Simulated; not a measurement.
# Sc5Te: one candidate of a structure search, part 2 of 3

The task: take a trial cell of Sc5Te to zero force and stress.

DFT PBE, scalar-relativistic, plane waves, PAW.

## Step 3: A loose first relaxation

Contents of input.yaml:

```yaml
crystal:
  lattice:
    - [5.66901396, 0.0, 0.0]
    - [-2.83450698, 4.9095101, 0.0]
    - [0.0, 0.0, 4.79105482]
  atoms:
    - { symbol: Sc, position: [0.5, 0.0, 0.5] }
    - { symbol: Sc, position: [0.5, 0.5, 0.5] }
    - { symbol: Sc, position: [0.0, 0.5, 0.5] }
    - { symbol: Sc, position: [0.33333333, 0.66666667, 0.0] }
    - { symbol: Sc, position: [0.66666667, 0.33333333, 0.0] }
    - { symbol: Te, position: [0.0, 0.0, 0.0] }
basis:
  ecutwfc: 420
kpoints:
  mp_grid: { grid: [6, 6, 4] }
hamiltonian:
  xc: pbe
scf:
  occupations: { method: gaussian, width: 0.1 }
  lower_state_search: "off"
output:
  forces: true
  stress: true
  eigenvalues: true
relax:
  adjacent_minimum: "off"
  f_tol: 0.04
  max_steps: 70
  cell: { stress_tol: 0.4 }
```

Run with:

```bash
dft run input.yaml --threads 1 --pin off --max-ram 2560MiB --backend cpu --events-out ev --progress --plain --runs-dir out
```

Standard output:

```text
Warning: RAYON_NUM_THREADS=1 ignored (pool sized by the plan → 1); use --threads N
Engine: dft, aarch64-unknown-linux-gnu
Pseudopotentials: kind: paw
Pseudopotential: Sc, paw, valence charge 11, recommended cutoff 420 eV (normal), Sc.paw
Pseudopotential: Te, paw, valence charge 16, recommended cutoff 420 eV (normal), Te.paw
Functional definition: PBE
  parameter kappa = 0.804
  parameter beta = 0.06672455060314922
  exchange = pbe_x(kappa = kappa, mu = beta*pi^2/3)
  correlation = pbe_c(beta = beta)
Crystal: 6 atoms, lattice volume = 133.345 Å³
Basis set: ecut = 420 eV, 2633 PW (Γ), exchange–correlation on 80×80×72 points (8 copies of the dense FFT grid, shifted against one another)
Bands: 43, of which v1, the nominal top of the filled ones, is band 36 counted from 1 (35 counted from 0)
Symmetry: 24 space group operations
Space group: P6/mmm (ITA 191), of the structure as read, at distance tolerance 5.1e-5 Å
k-points: 21 of 144
Non-local potential: Sc, projectors of the file, l = 0: 3, l = 1: 2, l = 2: 3, l = 3: 1
Non-local potential: Te, projectors of the file, l = 0: 2, l = 1: 2, l = 2: 2, l = 3: 2
PAW form: soft (Blöchl's): semilocal exchange-correlation on the pseudo side does not see the compensation charge
PAW one-centre angular grid: Sc, 590 points (default); XC on 64 Gauss nodes
PAW one-centre angular grid: Te, 590 points (default); XC on 64 Gauss nodes
Initial density: superposition of atomic densities (neutral atoms: chi_scale 0, normalization atom), corrected by the library's trained network
Initial wavefunctions: pseudopotential atomic-orbital guess
Functional: x = pbe(κ = 0.804, μ = 0.2195149727645171), c = pbe(β = 0.06672455060314922)
SCF iter   1: F=—  HF=-17655.881094 eV  |F-HF|=—  |Δ(HF+E_count)|=         —  Δρ=5.24e-3  dr2=5.41e-2  ethr=1.77e-3  ⟨swp⟩=7.5  Hψ=3777  notcnv=0
preconditioner: auto → Kerker (q_TF=auto, 2.456 Å⁻¹)  [metal: Δε(μ)=0.023 eV  Ē_g=3.664 eV  σ=0.100 eV  W_gap=0.13  n_scr=26 (ndim 8)  ℏωp=14.7 eV  f_vac=0.000  D(μ)=10.42/eV (n_scr^D=130)]
SCF iter   2: F=—  HF=-17655.879660 eV  |F-HF|=—  |Δ(HF+E_count)|=   1.43e-3  Δρ=2.76e-3  dr2=1.09e-2  ethr=7.63e-5  ⟨swp⟩=1.8  Hψ=1142  notcnv=0  defer=1
SCF iter   3: F=—  HF=-17655.879821 eV  |F-HF|=—  |Δ(HF+E_count)|=   1.61e-4  Δρ=7.55e-4  dr2=9.08e-4  ethr=1.54e-5  ⟨swp⟩=2.0  Hψ=1025  notcnv=0  defer=1
SCF iter   4: F=—  HF=-17655.879911 eV  |F-HF|=—  |Δ(HF+E_count)|=   8.94e-5  Δρ=1.58e-4  dr2=7.02e-5  ethr=1.28e-6  ⟨swp⟩=2.0  Hψ=1117  notcnv=0  defer=1
SCF iter   5: F=—  HF=-17655.879928 eV  |F-HF|=—  |Δ(HF+E_count)|=   1.70e-5  Δρ=5.83e-5  dr2=1.04e-5  ethr=9.89e-8  ⟨swp⟩=2.1  Hψ=1140  notcnv=0  defer=3
SCF iter   6: F=—  HF=-17655.879928 eV  |F-HF|=—  |Δ(HF+E_count)|=   2.48e-7  Δρ=2.21e-5  dr2=1.27e-6  ethr=1.47e-8  ⟨swp⟩=2.0  Hψ=1098  notcnv=0  defer=3
SCF iter   7: F=-17655.879928 eV  HF=-17655.879928 eV  |F-HF|=1.76e-8  |Δ(HF+E_count)|=   2.71e-8  Δρ=5.97e-6  dr2=7.27e-8  ethr=1.41e-10  ⟨swp⟩=7.2  Hψ=4060  notcnv=0
SCF 1 converged in 7 iterations: F = -17655.879928 eV  dr2 = 7.27e-8
relax step   1: F+E_penalty+E_count = -17655.87992751 eV  Δ(F+E_penalty+E_count) = +0.000e0 eV  max|allowed force component| = 7.401e-17 eV/Å  Δτ_max = 0.0000 Å  P = +10.888 GPa  Ω = 133.345 Å³  (7 SCF iters, dr2 threshold 1.00e-7 eV, accepted)
Crystal: 6 atoms, lattice volume = 148.299 Å³
Basis set: ecut = 420 eV, 2885 PW (Γ), exchange–correlation on 80×80×72 points (8 copies of the dense FFT grid, shifted against one another)
Initial density: handed on by an earlier stage of this run
Initial wavefunctions: those handed on with the density
iter 1 solved again at ethr=1.89e-3 eV; its pass at ethr=3.10e-3 eV (dr2=1.34e0 eV) is discarded
SCF iter   1: F=—  HF=-17656.921432 eV  |F-HF|=—  |Δ(HF+E_count)|=         —  Δρ=1.42e-2  dr2=1.36e0  ethr=1.89e-3  ⟨swp⟩=1.0  Hψ=4430  notcnv=0
preconditioner: auto → Kerker (q_TF=auto, 2.413 Å⁻¹)  [metal: Δε(μ)=0.002 eV  Ē_g=3.671 eV  σ=0.100 eV  W_gap=0.01  n_scr=26 (ndim 8)  ℏωp=14.0 eV  f_vac=0.000  D(μ)=13.00/eV (n_scr^D=162)]
SCF iter   2: F=—  HF=-17656.738321 eV  |F-HF|=—  |Δ(HF+E_count)|=   1.83e-1  Δρ=8.00e-3  dr2=4.87e-1  ethr=1.89e-3  ⟨swp⟩=2.2  Hψ=1160  notcnv=0  defer=1
SCF iter   3: F=—  HF=-17656.636562 eV  |F-HF|=—  |Δ(HF+E_count)|=   1.02e-1  Δρ=1.77e-3  dr2=8.72e-3  ethr=6.86e-4  ⟨swp⟩=2.1  Hψ=1398  notcnv=0  defer=10
SCF iter   4: F=—  HF=-17656.635729 eV  |F-HF|=—  |Δ(HF+E_count)|=   8.33e-4  Δρ=6.78e-4  dr2=1.09e-3  ethr=1.23e-5  ⟨swp⟩=2.0  Hψ=1109  notcnv=0  defer=10
SCF iter   5: F=—  HF=-17656.635708 eV  |F-HF|=—  |Δ(HF+E_count)|=   2.10e-5  Δρ=1.99e-4  dr2=1.30e-4  ethr=1.53e-6  ⟨swp⟩=2.0  Hψ=1443  notcnv=0  defer=10
SCF iter   6: F=—  HF=-17656.635644 eV  |F-HF|=—  |Δ(HF+E_count)|=   6.37e-5  Δρ=6.81e-5  dr2=9.80e-6  ethr=1.83e-7  ⟨swp⟩=2.0  Hψ=1125  notcnv=0  defer=10
SCF iter   7: F=—  HF=-17656.635647 eV  |F-HF|=—  |Δ(HF+E_count)|=   2.80e-6  Δρ=2.10e-5  dr2=1.14e-6  ethr=1.38e-8  ⟨swp⟩=2.0  Hψ=1547  notcnv=0  defer=10
SCF iter   8: F=-17656.635647 eV  HF=-17656.635648 eV  |F-HF|=1.39e-8  |Δ(HF+E_count)|=   2.50e-7  Δρ=7.06e-6  dr2=1.14e-7  ethr=8.45e-10  ⟨swp⟩=7.7  Hψ=3487  notcnv=0
SCF 2 converged in 8 iterations: F = -17656.635647 eV  dr2 = 1.14e-7
relax step   2: F+E_penalty+E_count = -17656.63564750 eV  Δ(F+E_penalty+E_count) = -7.557e-1 eV  max|allowed force component| = 5.551e-17 eV/Å  Δτ_max = 0.0000 Å  P = +4.767 GPa  Ω = 148.299 Å³  energy of the carried Pulay correction = -2.704e-3 eV  (8 SCF iters, dr2 threshold 6.00e-7 eV, accepted)
Crystal: 6 atoms, lattice volume = 160.726 Å³
Basis set: ecut = 420 eV, 3137 PW (Γ), exchange–correlation on 80×80×72 points (8 copies of the dense FFT grid, shifted against one another)
iter 1 solved again at ethr=1.03e-3 eV; its pass at ethr=3.10e-3 eV (dr2=7.29e-1 eV) is discarded
SCF iter   1: F=—  HF=-17657.042114 eV  |F-HF|=—  |Δ(HF+E_count)|=         —  Δρ=9.98e-3  dr2=7.35e-1  ethr=1.03e-3  ⟨swp⟩=1.0  Hψ=4505  notcnv=0
preconditioner: auto → Kerker (q_TF=auto, 2.381 Å⁻¹)  [metal: Δε(μ)=0.010 eV  Ē_g=3.457 eV  σ=0.100 eV  W_gap=0.05  n_scr=26 (ndim 8)  ℏωp=13.4 eV  f_vac=0.000  D(μ)=14.00/eV (n_scr^D=162)]
SCF iter   2: F=—  HF=-17656.944010 eV  |F-HF|=—  |Δ(HF+E_count)|=   9.81e-2  Δρ=5.54e-3  dr2=2.61e-1  ethr=1.03e-3  ⟨swp⟩=2.1  Hψ=1128  notcnv=0
SCF iter   3: F=—  HF=-17656.890027 eV  |F-HF|=—  |Δ(HF+E_count)|=   5.40e-2  Δρ=1.26e-3  dr2=5.85e-3  ethr=3.67e-4  ⟨swp⟩=2.0  Hψ=1276  notcnv=0
SCF iter   4: F=—  HF=-17656.889292 eV  |F-HF|=—  |Δ(HF+E_count)|=   7.36e-4  Δρ=5.11e-4  dr2=7.59e-4  ethr=8.24e-6  ⟨swp⟩=2.0  Hψ=1204  notcnv=0
SCF iter   5: F=—  HF=-17656.889241 eV  |F-HF|=—  |Δ(HF+E_count)|=   5.10e-5  Δρ=1.50e-4  dr2=8.53e-5  ethr=1.07e-6  ⟨swp⟩=2.0  Hψ=1505  notcnv=0
SCF iter   6: F=—  HF=-17656.889189 eV  |F-HF|=—  |Δ(HF+E_count)|=   5.15e-5  Δρ=5.40e-5  dr2=7.07e-6  ethr=1.20e-7  ⟨swp⟩=2.0  Hψ=1119  notcnv=0
SCF iter   7: F=—  HF=-17656.889191 eV  |F-HF|=—  |Δ(HF+E_count)|=   2.17e-6  Δρ=1.67e-5  dr2=7.10e-7  ethr=9.96e-9  ⟨swp⟩=2.0  Hψ=1556  notcnv=0
SCF iter   8: F=-17656.889191 eV  HF=-17656.889191 eV  |F-HF|=2.02e-8  |Δ(HF+E_count)|=   1.83e-7  Δρ=4.18e-6  dr2=5.26e-8  ethr=8.45e-10  ⟨swp⟩=6.9  Hψ=3387  notcnv=0
SCF 3 converged in 8 iterations: F = -17656.889191 eV  dr2 = 5.26e-8
relax step   3: F+E_penalty+E_count = -17656.88919143 eV  Δ(F+E_penalty+E_count) = -2.535e-1 eV  max|allowed force component| = 1.850e-17 eV/Å  Δτ_max = 0.0000 Å  P = +1.004 GPa  Ω = 160.726 Å³  energy of the carried Pulay correction = -4.618e-3 eV  (8 SCF iters, dr2 threshold 6.00e-7 eV, accepted)
Crystal: 6 atoms, lattice volume = 164.382 Å³
Basis set: ecut = 420 eV, 3209 PW (Γ), exchange–correlation on 80×80×72 points (8 copies of the dense FFT grid, shifted against one another)
iter 1 solved again at ethr=7.86e-5 eV; its pass at ethr=3.10e-3 eV (dr2=5.58e-2 eV) is discarded
SCF iter   1: F=—  HF=-17656.919166 eV  |F-HF|=—  |Δ(HF+E_count)|=         —  Δρ=2.79e-3  dr2=5.61e-2  ethr=7.86e-5  ⟨swp⟩=1.1  Hψ=4257  notcnv=0
preconditioner: auto → Kerker (q_TF=auto, 2.372 Å⁻¹)  [metal: Δε(μ)=0.005 eV  Ē_g=3.325 eV  σ=0.100 eV  W_gap=0.03  n_scr=28 (ndim 8)  ℏωp=13.3 eV  f_vac=0.000  D(μ)=14.72/eV (n_scr^D=186)]
SCF iter   2: F=—  HF=-17656.911765 eV  |F-HF|=—  |Δ(HF+E_count)|=   7.40e-3  Δρ=1.51e-3  dr2=1.93e-2  ethr=7.86e-5  ⟨swp⟩=1.5  Hψ=939  notcnv=0
SCF iter   3: F=—  HF=-17656.907903 eV  |F-HF|=—  |Δ(HF+E_count)|=   3.86e-3  Δρ=3.56e-4  dr2=4.72e-4  ethr=2.72e-5  ⟨swp⟩=2.0  Hψ=1098  notcnv=0
SCF iter   4: F=—  HF=-17656.907868 eV  |F-HF|=—  |Δ(HF+E_count)|=   3.44e-5  Δρ=1.46e-4  dr2=6.19e-5  ethr=6.65e-7  ⟨swp⟩=2.1  Hψ=1578  notcnv=0
SCF iter   5: F=—  HF=-17656.907863 eV  |F-HF|=—  |Δ(HF+E_count)|=   5.09e-6  Δρ=4.33e-5  dr2=7.48e-6  ethr=8.72e-8  ⟨swp⟩=2.0  Hψ=1469  notcnv=0
SCF iter   6: F=—  HF=-17656.907863 eV  |F-HF|=—  |Δ(HF+E_count)|=   1.45e-7  Δρ=1.57e-5  dr2=6.91e-7  ethr=1.05e-8  ⟨swp⟩=2.0  Hψ=1111  notcnv=0
SCF iter   7: F=-17656.907864 eV  HF=-17656.907864 eV  |F-HF|=1.69e-8  |Δ(HF+E_count)|=   1.71e-7  Δρ=5.92e-6  dr2=1.05e-7  ethr=8.45e-10  ⟨swp⟩=6.2  Hψ=3218  notcnv=0
SCF 4 converged in 7 iterations: F = -17656.907864 eV  dr2 = 1.05e-7
relax step   4: F+E_penalty+E_count = -17656.90786355 eV  Δ(F+E_penalty+E_count) = -1.867e-2 eV  max|allowed force component| = 9.252e-17 eV/Å  Δτ_max = 0.0000 Å  P = +0.052 GPa  Ω = 164.382 Å³  energy of the carried Pulay correction = -5.130e-3 eV  (7 SCF iters, dr2 threshold 6.00e-7 eV, accepted)
Crystal: 6 atoms, lattice volume = 164.746 Å³
iter 1 solved again at ethr=4.81e-6 eV; its pass at ethr=3.10e-3 eV (dr2=3.41e-3 eV) is discarded
SCF iter   1: F=—  HF=-17656.909896 eV  |F-HF|=—  |Δ(HF+E_count)|=         —  Δρ=7.79e-4  dr2=3.37e-3  ethr=4.81e-6  ⟨swp⟩=1.9  Hψ=4285  notcnv=0
preconditioner: auto → Kerker (q_TF=auto, 2.371 Å⁻¹)  [metal: Δε(μ)=0.004 eV  Ē_g=3.289 eV  σ=0.100 eV  W_gap=0.02  n_scr=28 (ndim 8)  ℏωp=13.3 eV  f_vac=0.000  D(μ)=14.91/eV (n_scr^D=186)]
SCF iter   2: F=—  HF=-17656.909617 eV  |F-HF|=—  |Δ(HF+E_count)|=   2.79e-4  Δρ=2.93e-4  dr2=5.03e-4  ethr=4.75e-6  ⟨swp⟩=1.3  Hψ=914  notcnv=0
SCF iter   3: F=—  HF=-17656.909551 eV  |F-HF|=—  |Δ(HF+E_count)|=   6.58e-5  Δρ=8.88e-5  dr2=4.07e-5  ethr=7.08e-7  ⟨swp⟩=2.0  Hψ=1041  notcnv=0
SCF iter   4: F=—  HF=-17656.909616 eV  |F-HF|=—  |Δ(HF+E_count)|=   6.52e-5  Δρ=2.16e-5  dr2=1.66e-6  ethr=5.73e-8  ⟨swp⟩=2.0  Hψ=1113  notcnv=0
SCF iter   5: F=—  HF=-17656.909618 eV  |F-HF|=—  |Δ(HF+E_count)|=   2.41e-6  Δρ=8.03e-6  dr2=1.96e-7  ethr=2.33e-9  ⟨swp⟩=2.0  Hψ=1551  notcnv=0
SCF iter   6: F=—  HF=-17656.909618 eV  |F-HF|=—  |Δ(HF+E_count)|=   1.12e-8  Δρ=3.12e-6  dr2=2.76e-8  ethr=2.76e-10  ⟨swp⟩=2.0  Hψ=1546  notcnv=0
SCF iter   7: F=-17656.909618 eV  HF=-17656.909618 eV  |F-HF|=1.02e-10  |Δ(HF+E_count)|=   7.58e-9  Δρ=1.07e-6  dr2=3.29e-9  ethr=5.41e-12  ⟨swp⟩=3.4  Hψ=3263  notcnv=0
SCF 5 converged in 7 iterations: F = -17656.909618 eV  dr2 = 3.29e-9
relax step   5: F+E_penalty+E_count = -17656.90961848 eV  Δ(F+E_penalty+E_count) = -1.755e-3 eV  max|allowed force component| = 2.776e-17 eV/Å  Δτ_max = 0.0000 Å  P = -0.072 GPa  Ω = 164.746 Å³  energy of the carried Pulay correction = -5.176e-3 eV  (7 SCF iters, accepted)
Initial wavefunctions: pseudopotential atomic-orbital guess (no wavefunctions were taken with the density)
iter 1 solved again at ethr=5.19e-6 eV; its pass at ethr=3.10e-3 eV (dr2=3.68e-3 eV) is discarded
SCF iter   1: F=—  HF=-17656.914238 eV  |F-HF|=—  |Δ(HF+E_count)|=         —  Δρ=3.04e-4  dr2=1.11e-5  ethr=5.19e-6  ⟨swp⟩=2.8  Hψ=5714  notcnv=0
eigensolver tolerance schedule: the retry pair's looser diagonalisation over-reported the residual by 331.87 of it (diagonalisation noise at 1.25 of the residual, at the tolerance the schedule requests for it); recorded, not acted on — ethr = c·dr2/N_el stays at c = 1.0e-1
preconditioner: auto → Kerker (q_TF=auto, 2.371 Å⁻¹)  [metal: Δε(μ)=0.009 eV  Ē_g=3.283 eV  σ=0.100 eV  W_gap=0.05  n_scr=28 (ndim 8)  ℏωp=13.3 eV  f_vac=0.000  D(μ)=14.98/eV (n_scr^D=186)]
SCF iter   2: F=—  HF=-17656.914927 eV  |F-HF|=—  |Δ(HF+E_count)|=   6.89e-4  Δρ=1.60e-4  dr2=3.16e-6  ethr=1.56e-8  ⟨swp⟩=2.9  Hψ=1703  notcnv=0
SCF iter   3: F=—  HF=-17656.915121 eV  |F-HF|=—  |Δ(HF+E_count)|=   1.94e-4  Δρ=4.28e-6  dr2=3.18e-8  ethr=4.46e-9  ⟨swp⟩=2.9  Hψ=1750  notcnv=0
SCF iter   4: F=—  HF=-17656.915121 eV  |F-HF|=—  |Δ(HF+E_count)|=   6.48e-9  Δρ=1.55e-6  dr2=4.07e-9  ethr=4.48e-11  ⟨swp⟩=2.0  Hψ=1078  notcnv=0
iter 5 did not close the SCF: its close was put off for the readings that it lacked (scf_convergence_deferred on its scf_iter line)
SCF iter   5: F=-17656.915121 eV  HF=-17656.915121 eV  |F-HF|=8.73e-11  |Δ(HF+E_count)|=   1.67e-9  Δρ=4.22e-7  dr2=4.70e-10  ethr=5.74e-12  ⟨swp⟩=2.0  Hψ=1058  notcnv=0
SCF iter   6: F=-17656.915121 eV  HF=-17656.915121 eV  |F-HF|=7.28e-12  |Δ(HF+E_count)|=  3.64e-11  Δρ=1.17e-7  dr2=4.09e-11  ethr=1.00e-12  ⟨swp⟩=3.5  Hψ=2719  notcnv=0
SCF 6 converged in 6 iterations: F = -17656.915121 eV  dr2 = 4.09e-11
relax step   6: F+E_penalty+E_count = -17656.91512090 eV  Δ(F+E_penalty+E_count) = -5.502e-3 eV  max|allowed force component| = 9.252e-18 eV/Å  Δτ_max = 0.0000 Å  P = -0.038 GPa  Ω = 164.746 Å³  stress off target by 1.94e-1 GPa  SCF on the basis re-selected at this cell (its energy is not comparable with the rows above)  (6 SCF iters)
basis re-selected at this cell: Δ(F+E_penalty+E_count) = -5.502e-3 eV, ΔP = +0.034 GPa vs the last step (what re-selecting the basis moved, of the pressure what is left beyond the Pulay correction that the steps carried, after the strain that the cell walked since its last selection, with what the two solves' SCF thresholds leave and, on support functions, any second-order correction that the steps lacked; it is no measure of the basis error at this ecutwfc). This SCF's stress stands 1.94e-1 GPa from its target on what of the cell is left free (relax.cell.stress_tol is 4.00e-1 GPa) and its largest allowed force component is 9.25e-18 eV/Å (relax.f_tol is 4.00e-2 eV/Å): within both
SCF converged after 6 iterations
Free energy (F): -17656.915121 eV
Harris-Foulkes:  -17656.915121 eV  (|F-HF|=7.28e-12)
Internal energy: -17656.840210 eV  (E = F + TS)
E sigma→0 (E₀):  -17656.877666 eV
Entropy (-TS):   -0.074911 eV (-12.485 meV/atom)
Fermi energy:    8.978132 eV
--- Per-component energies (eV) ---
  E_band       = -1138.154983
  E_kinetic    = 1482.772062
  E_local      = -5756.104572  (includes V_loc(G=0)·N_el)
  E_nonlocal   = 112.029253
  E_hartree    = 2366.356112
  E_xc         = -643.090907
  E_vxc        = -746.131970  (∫ρ·V_xc dr)
  E_paw        = -9441.761633  (= ΣΔE_a)
  E_vpaw       = -963.431940  (= ΣTr[D̂ρ^β])
  E_aug_tail   = -0.000125  (compensation charges beyond the density's cutoff)
  E_ewald      = -5777.040400
  E_smearing   = -0.074911  (= −TS)
  E_closure    = 0.000000  (closes the sum)
  Σ components = -17656.915121   (vs F -17656.915121, Δ=0.00e0)
--- Forces (eV/Å), atoms counted from 1 ---
  atom   1  Sc     0.00000000     0.00000000     0.00000000
  atom   2  Sc    -0.00000000     0.00000000     0.00000000
  atom   3  Sc     0.00000000     0.00000000     0.00000000
  atom   4  Sc     0.00000000     0.00000000     0.00000000
  atom   5  Sc    -0.00000000     0.00000000     0.00000000
  atom   6  Te     0.00000000    -0.00000000     0.00000000
  max |Σ_I F_I| component: 2.42e-29 eV/Å
--- Stress (GPa, compression-positive) ---
       -0.153407       0.000000       0.000000
        0.000000      -0.153407       0.000000
        0.000000       0.000000       0.193959
  P = ⅓ Tr σ = -0.0376 GPa (-0.376 kbar)
--- Band table (eV; the first three rows and the last of 21) ---
  k-point 0: bands = ["-40.7522", "-40.7286", "-40.6130", "-40.5312", "-40.5312", "-28.4728", "-28.4605", "-28.4605", "-28.4443", "-28.4443", "-19.5236", "-19.5232", "-19.5232", "-19.4927", "-19.4443", "-19.4443", "-19.3533", "-19.3533", "-19.3059", "-19.2291", "-19.1311", "-19.1311", "-19.0465", "-18.8933", "-18.8933", "-2.3992", "4.9482", "5.6252", "5.6252", "6.3976", "7.7497", "8.0969", "8.0969", "8.1929", "8.3671", "8.7252", "8.7252", "8.7908", "8.9708", "8.9708", "9.6153", "9.6153", "10.5664"]
  k-point 1: bands = ["-40.7484", "-40.7286", "-40.6169", "-40.5312", "-40.5312", "-28.4728", "-28.4606", "-28.4606", "-28.4443", "-28.4443", "-19.5714", "-19.5193", "-19.5193", "-19.4628", "-19.4628", "-19.4335", "-19.3557", "-19.3557", "-19.2559", "-19.2291", "-19.1118", "-19.1118", "-19.1092", "-18.8951", "-18.8951", "-2.3642", "4.7855", "5.5877", "5.5877", "6.3187", "7.6557", "7.7170", "8.0317", "8.0317", "8.9838", "9.0755", "9.0755", "9.0799", "9.0799", "9.6370", "9.6370", "9.7976", "10.2777"]
  k-point 2: bands = ["-40.7444", "-40.7286", "-40.6210", "-40.5312", "-40.5312", "-28.4728", "-28.4606", "-28.4606", "-28.4443", "-28.4443", "-19.6073", "-19.5152", "-19.5152", "-19.4794", "-19.4794", "-19.3582", "-19.3582", "-19.3261", "-19.2291", "-19.2202", "-19.2179", "-19.0943", "-19.0943", "-18.8969", "-18.8969", "-2.3284", "4.5385", "5.5525", "5.5525", "6.9545", "7.1603", "7.3328", "7.9642", "7.9642", "9.3768", "9.3768", "9.4363", "9.4363", "9.4544", "9.8033", "9.8033", "9.9194", "10.2985"]
  k-point 20: bands = ["-40.7365", "-40.7365", "-40.5763", "-40.5763", "-40.5313", "-28.4728", "-28.4606", "-28.4606", "-28.4442", "-28.4442", "-19.4894", "-19.4719", "-19.4315", "-19.4315", "-19.4265", "-19.4265", "-19.3480", "-19.3381", "-19.3381", "-19.1500", "-19.1500", "-19.1337", "-19.1337", "-19.0952", "-18.9451", "-2.2591", "5.1293", "5.1293", "5.4096", "6.9095", "6.9095", "7.9741", "7.9741", "8.9577", "9.1067", "9.1067", "9.1854", "9.1938", "9.3231", "9.3231", "9.4536", "9.7697", "9.7697"]
--- Relaxed structure (5 steps of the walk, 5 accepted, 1 SCFs on fresh bases) ---
  F+E_penalty+E_count = -17656.91512090 eV   max|allowed force component| = 9.252e-18 eV/Å   (the final SCF, on the basis selected at the relaxed cell)
  cell:  # Å, volume = 164.7462 Å³
    - [5.947868922285113, -2.8494506540221367e-34, 0.0]
    - [-2.9739344611425564, 5.151005585078878, 0.0]
    - [0.0, 0.0, 5.377271799091156]
  atoms:
    - { symbol: Sc, position: [0.5, 7.505185636702628e-35, 0.49999999999999994] }
    - { symbol: Sc, position: [0.5, 0.49999999999999994, 0.49999999999999994] }
    - { symbol: Sc, position: [-2.7755575615628914e-17, 0.49999999999999994, 0.49999999999999994] }
    - { symbol: Sc, position: [0.3333333333333333, 0.6666666666666666, 0.0] }
    - { symbol: Sc, position: [0.6666666666666666, 0.3333333333333333, 0.0] }
    - { symbol: Te, position: [-8.553426682316973e-35, -4.5085597926471297e-35, 0.0] }
```

Wall time 61 s (1 thread of Arm Neoverse V1, shared host); peak memory 0.46 GiB.

The steps of the relaxation:

| step | energy from step 1 (eV/cell) | largest force component (eV/Å) | pressure (GPa) | volume (Å³) |
| --- | --- | --- | --- | --- |
| 1 | 0.0000 | 0.0000 | 10.89 | 133.35 |
| 2 | -0.7557 | 0.0000 | 4.77 | 148.30 |
| 3 | -1.0093 | 0.0000 | 1.00 | 160.73 |
| 4 | -1.0279 | 0.0000 | 0.05 | 164.38 |
| 5 | -1.0297 | 0.0000 | -0.07 | 164.75 |
| 6 | -1.0352 | 0.0000 | -0.04 | 164.75 |

Step 1 is the start. Step 6 repeats the geometry before it on a plane-wave basis chosen anew for that cell, so its energy need not be comparable with the rows above.

|  | before | after | change |
| --- | --- | --- | --- |
| a (Å) | 5.669 | 5.948 | +4.9 % |
| b (Å) | 5.669 | 5.948 | +4.9 % |
| c (Å) | 4.791 | 5.377 | +12.2 % |
| volume (Å³/atom) | 22.22 | 27.46 | +23.5 % |
| shortest distance (Å) | 2.835 | 2.974 | +4.9 % |
| space group (0.01 Å) | P6/mmm | P6/mmm | same |

The run keeps the 24 symmetry operations of the start, so it could not have lowered the symmetry.

(Continued in part 3 of 3.)
